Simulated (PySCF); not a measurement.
# One shape, several levels: As2 (SMILES [As]#[As])

We compute a comparison of 6 runs (BLYP/def2-TZVPPD, CAM-B3LYP/def2-TZVPPD, M06-2X/def2-TZVPPD, M06-L/def2-TZVPPD, TPSS/def2-TZVPPD, wB97X/def2-TZVPPD) of As2. Input form: a Python script.

The results are computed with PySCF 2.14.0.

2 further runs of the same task are left out: 2 set aside as unsound or not needed.

### 1 The structure to begin with

As2 has 2 atoms, charge 0, and is taken as a singlet. As SMILES, `[As]#[As]`. The As1–As2 distance was set to 2.716 Å, away from the relaxed value.

Bond lengths: As1–As2 2.716 Å.

### 2 The energy at BLYP/def2-TZVPPD (run 1)

Input file run.py:

```python
from pyscf import gto, dft

molecule = gto.M(
    atom=[
    ('As', (0.000000, -0.000000, -0.624210)),
    ('As', (-0.000000, 0.000000, 2.091490)),
],
    verbose=4,
    spin=0,
    basis='def2-tzvppd',
    max_memory=1860,
    charge=0,
)

calc0 = dft.RKS(molecule, xc='blyp')
calc0.grids.level = 5
calc0.conv_tol = 1e-10
calc0.kernel()
if not calc0.converged:
    calc0 = calc0.newton().run(calc0.mo_coeff, calc0.mo_occ)

energy = calc0.e_tot
print('Final energy', energy)
```

Started as:

```bash
$ OMP_NUM_THREADS=1 python run.py
```

Standard output:

```text
PySCF version 2.14.0

[... 68 lines left out ...]
converged SCF energy = -4471.804151021
Final energy -4471.804151020997
```

It took 8.1 s on 1 thread of Arm Neoverse V2, shared host; peak memory 0.54 GiB.

### 3 A single-point energy at CAM-B3LYP/def2-TZVPPD (run 2)

Input file job.py:

```python
from pyscf import gto, dft

mol = gto.Mole()
mol.atom = 'As 0.000000 -0.000000 -0.624210; As -0.000000 0.000000 2.091490'
mol.max_memory = 1860
mol.basis = 'def2-tzvppd'
mol.charge = 0
mol.spin = 0
mol.verbose = 4
mol.build()

myscf = dft.RKS(mol, xc='cam-b3lyp')
myscf.grids.level = 5
myscf.conv_tol = 1e-10
myscf.kernel()
if not myscf.converged:
    myscf = myscf.newton().run(myscf.mo_coeff, myscf.mo_occ)

energy = myscf.e_tot
print(f'total energy: {energy:.8f} hartree')
```

Started as:

```bash
$ OMP_NUM_THREADS=1 python job.py
```

Standard output:

```text
PySCF version 2.14.0

[... 66 lines left out ...]
converged SCF energy = -4471.8908905163
total energy: -4471.89089052 hartree
```

Run time: 20 s. Hardware: 1 thread of Arm Neoverse V2, shared host; peak memory 0.54 GiB.

Runs 3 to 5 aren't shown in full; the table further down has their settings and results.

### 4 The energy at wB97X/def2-TZVPPD (run 6)

Input file mol.xyz:

```xyz
2

As     0.000000     0.000000    -0.624210
As     0.000000     0.000000     2.091490
```

Input file calc.py:

```python
from pyscf import gto, dft

mol = gto.M(
    atom='mol.xyz',
    max_memory=1860,
    basis='def2-tzvppd',
    verbose=4,
    charge=0,
)

mf = dft.RKS(mol)
mf.xc = 'wb97x'
mf.grids.level = 5
mf.conv_tol = 1e-10
mf.kernel()
if not mf.converged:
    mf = mf.newton().run(mf.mo_coeff, mf.mo_occ)

e_final = mf.e_tot
print('E(%s) = %.9f' % ('WB97X', e_final))
```

Started as:

```bash
$ OMP_NUM_THREADS=1 python calc.py
```

Standard output:

```text
PySCF version 2.14.0

[... 67 lines left out ...]
converged SCF energy = -4471.70912598105
E(WB97X) = -4471.709125981
```

Run time: 22 s. Hardware: 1 thread of Arm Neoverse V2, shared host; peak memory 0.54 GiB.

### 5 The series

```
run                  level   energy (Eh)  dipole moment (D)  HOMO energy (eV)  LUMO energy (eV)  wall time
  1       BLYP/def2-TZVPPD  -4471.804151               0.00             -5.53             -4.23      8.1 s
  2  CAM-B3LYP/def2-TZVPPD  -4471.890891               0.00             -7.43             -2.93       20 s
  3     M06-2X/def2-TZVPPD  -4471.676757               0.00             -7.33             -3.25       15 s
  4      M06-L/def2-TZVPPD  -4471.551766               0.00             -5.68             -4.22       18 s
  5       TPSS/def2-TZVPPD  -4471.583475               0.00             -5.79             -4.41       15 s
  6      wB97X/def2-TZVPPD  -4471.709126               0.00             -8.23             -2.09       22 s
```

### 6 Outcome

| quantity | value |
| --- | --- |
| run 6: total energy | -4471.70913 Eh |
| run 6: dipole moment | 0.00 D |
| run 6: HOMO energy | -8.23 eV |
| run 6: LUMO energy | -2.09 eV |
| run 6: HOMO–LUMO gap | 6.14 eV |

**Reading.** The HOMO–LUMO gap runs from 1.30 eV (BLYP/def2-TZVPPD) to 6.14 eV (wB97X/def2-TZVPPD). Totals of different functionals can't be ranked against each other. All runs together took 98 s, the longest 22 s.
